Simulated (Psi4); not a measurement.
# AlNH3OF (SMILES [NH2][Al]([OH])[F]): TPSSh/cc-pVDZ, part 2 of 2

Psi4 1.11. The steps go on from the part before.

## (3) The distorted shape at the same level

calc.in

```
memory 2.2 GB

molecule geom {
  0 1
  N     -0.230108     1.284432    -0.529210
  Al     0.206392    -0.272368     0.153390
  O      1.708092    -0.646568     0.820590
  F     -1.265600    -1.822100     0.146500
  H     -1.133508     1.487832    -0.923510
  H      0.369292     2.089932    -0.585110
  H      2.444892    -0.043368     0.881090
  units angstrom
  symmetry c1
}

set globals {
  basis cc-pVDZ
  puream true
  e_convergence 1e-09
  d_convergence 1e-08
  scf_type pk
  dft_radial_points 99
  dft_spherical_points 590
}

energy("tpssh")
```

The run is started by

```bash
$ psi4 calc.in calc.out -n 1
```

calc.out:

```text
Psi4 1.11 release

   => Loading Basis Set <=

    Name: CC-PVDZ
    Role: ORBITAL
    Keyword: BASIS

         ---------------------------------------------------------
                                   SCF
                              RKS Reference
                        1 Threads,   2098 MiB Core
         ---------------------------------------------------------

  ==> Geometry <==

    Molecular point group: c1
    Full point group: C1

    Geometry (in Angstrom), charge = 0, multiplicity = 1:

       Center              X                  Y                   Z               Mass
    ------------   -----------------  -----------------  -----------------  -----------------
         N           -0.322723926419     1.673787718062    -0.681159499467    14.003074004430
         AL           0.113776073581     0.116987718062     0.001440500533    26.981538530000
         O            1.615476073581    -0.257212281938     0.668640500533    15.994914619570
         F           -1.358215926419    -1.432744281938    -0.005449499467    18.998403162730
         H           -1.226123926419     1.877187718062    -1.075459499467     1.007825032230
         H            0.276676073581     2.479287718062    -0.737059499467     1.007825032230
         H            2.352276073581     0.345987718062     0.729140500533     1.007825032230

  Running in c1 symmetry.

  Rotational constants: A =      0.20774  B =      0.15320  C =      0.08817 [cm^-1]
  Rotational constants: A =   6227.78348  B =   4592.70618  C =   2643.35358 [MHz]
  Nuclear repulsion =  148.353462166895383

  Charge       = 0
  Multiplicity = 1
  Electrons    = 40
  Nalpha       = 20
  Nbeta        = 20

  ==> Algorithm <==

  SCF Algorithm Type is PK.
  DIIS enabled.
  MOM disabled.
  Fractional occupation disabled.
  Guess Type is SAD.
  Energy threshold   = 1.00e-09
  Density threshold  = 1.00e-08
  Integral threshold = 1.00e-12

  ==> Primary Basis <==

  Basis Set: CC-PVDZ
    Blend: CC-PVDZ
    Number of shells: 35
    Number of basis functions: 75
    Number of Cartesian functions: 79
    Spherical Harmonics?: true
    Max angular momentum: 2

  ==> DFT Potential <==

   => LibXC <=

    Version 7.1.2

   => Composite Functional: TPSSH <=

    TPSSh Hyb-GGA Exchange-Correlation Functional

    Deriv               =              1
    GGA                 =           TRUE
    Meta                =           TRUE

    Exchange Hybrid     =           TRUE
    MP2 Hybrid          =          FALSE

   => Exchange Functionals <=

    0.9000   Tao, Perdew, Staroverov & Scuseria

   => Exact (HF) Exchange <=

    0.1000               HF

   => Correlation Functionals <=

    1.0000   Tao, Perdew, Staroverov & Scuseria

   => LibXC Density Thresholds  <==

    XC_HYB_MGGA_XC_TPSSH:  1.00E-15

   => Molecular Quadrature <=

    Radial Scheme          =       TREUTLER
    Pruning Scheme         =           NONE
    Nuclear Scheme         =       TREUTLER

    Blocking Scheme        =         OCTREE
    BS radius alpha        =              1
    Pruning alpha          =              1
    Radial Points          =             99
    Spherical Points       =            590
    Total Points           =         391892
    Total Blocks           =           2824
    Max Points             =            256
    Max Functions          =             75
    Weights Tolerance      =       1.00E-15

  ==> Integral Setup <==

  Using in-core PK algorithm.
   Calculation information:
      Number of atoms:                   7
      Number of AO shells:              35
      Number of primitives:            131
      Number of atomic orbitals:        79
      Number of basis functions:        75

      Integral cutoff                 1.00e-12
      Number of threads:                 1

  Performing in-core PK
  Using 8125350 doubles for integral storage.
  We computed 178660 shell quartets total.
  Whereas there are 198765 unique shell quartets.

  ==> DiskJK: Disk-Based J/K Matrices <==

    J tasked:                  Yes
    K tasked:                  Yes
    wK tasked:                  No
    Memory [MiB]:              241
    Schwarz Cutoff:          1E-12

  Cached 50.0% of DFT collocation blocks in 0.757 [GiB].

  Minimum eigenvalue in the overlap matrix is 1.6354139378E-02.
  Reciprocal condition number of the overlap matrix is 3.6203171264E-03.
    Using symmetric orthogonalization.

  ==> Pre-Iterations <==

  SCF Guess: Superposition of Atomic Densities via on-the-fly atomic UHF (no occupation information).

   -------------------------
    Irrep   Nso     Nmo
   -------------------------
     A         75      75
   -------------------------
    Total      75      75
   -------------------------

  ==> Iterations <==

                        Total Energy        Delta E     RMS |[F,P]|

   @RKS iter SAD:  -473.21145800032929   -4.73211e+02   0.00000e+00
   @RKS iter   1:  -473.63248666719812   -4.21029e-01   1.54182e-02 ADIIS/DIIS
   @RKS iter   2:  -472.47749921673727    1.15499e+00   2.59322e-02 ADIIS/DIIS
   @RKS iter   3:  -474.14579849479179   -1.66830e+00   2.97148e-03 ADIIS/DIIS
   @RKS iter   4:  -474.15422935980541   -8.43087e-03   2.40623e-03 ADIIS/DIIS
   @RKS iter   5:  -474.16664027358553   -1.24109e-02   3.09017e-04 ADIIS/DIIS
   @RKS iter   6:  -474.16687926100411   -2.38987e-04   1.01818e-04 ADIIS/DIIS
   @RKS iter   7:  -474.16689965697503   -2.03960e-05   4.88274e-05 DIIS
   @RKS iter   8:  -474.16690474806722   -5.09109e-06   4.55697e-06 DIIS
   @RKS iter   9:  -474.16690479129136   -4.32241e-08   3.81886e-07 DIIS
   @RKS iter  10:  -474.16690479163799   -3.46631e-10   8.13820e-08 DIIS
   @RKS iter  11:  -474.16690479165464   -1.66551e-11   1.27352e-08 DIIS
   @RKS iter  12:  -474.16690479165516   -5.11591e-13   1.09234e-09 DIIS
  Energy and wave function converged.

  ==> Post-Iterations <==

   Electrons on quadrature grid:
      Ntotal   =   40.0000009551 ; deviation = 9.551e-07

    Orbital Energies [Eh]
    ---------------------

    Doubly Occupied:

       1A    -55.983448     2A    -24.514102     3A    -19.069389
       4A    -14.256739     5A     -4.132736     6A     -2.679448
       7A     -2.675298     8A     -2.674675     9A     -1.010549
      10A     -0.970190    11A     -0.828407    12A     -0.501883
      13A     -0.478577    14A     -0.425724    15A     -0.328130
      16A     -0.319591    17A     -0.318834    18A     -0.278874
      19A     -0.277271    20A     -0.259458

    Virtual:

      21A     -0.054069    22A      0.004669    23A      0.041171
      24A      0.055794    25A      0.105439    26A      0.120497
      27A      0.145876    28A      0.212703    29A      0.227167
      30A      0.283320    31A      0.299864    32A      0.303479
      33A      0.353753    34A      0.362649    35A      0.531151
      36A      0.555567    37A      0.608662    38A      0.680939
      39A      0.718579    40A      0.782476    41A      0.865858
      42A      0.941207    43A      0.992982    44A      1.064039
      45A      1.142726    46A      1.224971    47A      1.235709
      48A      1.272491    49A      1.349873    50A      1.357248
      51A      1.381003    52A      1.438095    53A      1.490147
      54A      1.659080    55A      1.770105    56A      1.898438
      57A      1.996854    58A      2.053354    59A      2.084055
      60A      2.115972    61A      2.143241    62A      2.233528
      63A      2.405757    64A      2.633942    65A      2.734132
      66A      2.785184    67A      2.910393    68A      2.945876
      69A      2.971297    70A      3.655610    71A      3.671411
      72A      3.673180    73A      3.675206    74A      3.715098
      75A      3.728860

    Final Occupation by Irrep:
              A
    DOCC [    20 ]
    NA   [    20 ]
    NB   [    20 ]

  @RKS Final Energy:  -474.16690479165516

   => Energetics <=

    Nuclear Repulsion Energy =            148.3534621668953832
    One-Electron Energy =                -952.7710865113587033
    Two-Electron Energy =                 371.6921863883051174
    DFT Exchange-Correlation Energy =     -41.4414668354969606
    Empirical Dispersion Energy =           0.0000000000000000
    VV10 Nonlocal Energy =                  0.0000000000000000
    Total Energy =                       -474.1669047916551563

Computation Completed

Properties will be evaluated at   0.000000,   0.000000,   0.000000 [a0]

Properties computed using the SCF density matrix

 Multipole Moments:

 ------------------------------------------------------------------------------------
     Multipole            Electronic (a.u.)      Nuclear  (a.u.)        Total (a.u.)
 ------------------------------------------------------------------------------------

 L = 1.  Multiply by 2.5417464519 to convert [e a0] to [Debye]
 Dipole X            :         -1.6036520            2.4995690            0.8959170
 Dipole Y            :         -3.8687049            5.6454070            1.7767021
 Dipole Z            :          0.7286006           -1.0066382           -0.2780376
 Magnitude           :                                                    2.0091397

 ------------------------------------------------------------------------------------

	total time  =         31 seconds =       0.52 minutes

    Psi4 run time: 0:00:31.13
```

It took 32 s on 1 thread of Intel Xeon Platinum 8488C (Sapphire Rapids), shared host; peak memory 1.2 GiB.

## (4) What came out

The summary covers parts 1 to 2.

At TPSSh/cc-pVDZ:

| quantity | value |
| --- | --- |
| first shape: total energy | -474.21916 Eh |
| first shape: dipole moment | 3.52 D |
| first shape: HOMO energy | -6.63 eV |
| first shape: LUMO energy | -0.44 eV |
| first shape: HOMO–LUMO gap | 6.18 eV |
| distorted shape: total energy | -474.16690 Eh |
| distorted shape: dipole moment | 5.11 D |
| distorted shape: HOMO energy | -7.06 eV |
| distorted shape: LUMO energy | -1.47 eV |
| distorted shape: HOMO–LUMO gap | 5.59 eV |
| energy change with the Al2–F4 bond stretched from 1.644 to 2.137 Å | 1.422 eV |

In words: With the Al2–F4 bond stretched from 1.644 to 2.137 Å the energy rises by 1.42 eV (33 kcal/mol). The first shape isn't relaxed at this level, so the change isn't measured from a minimum.
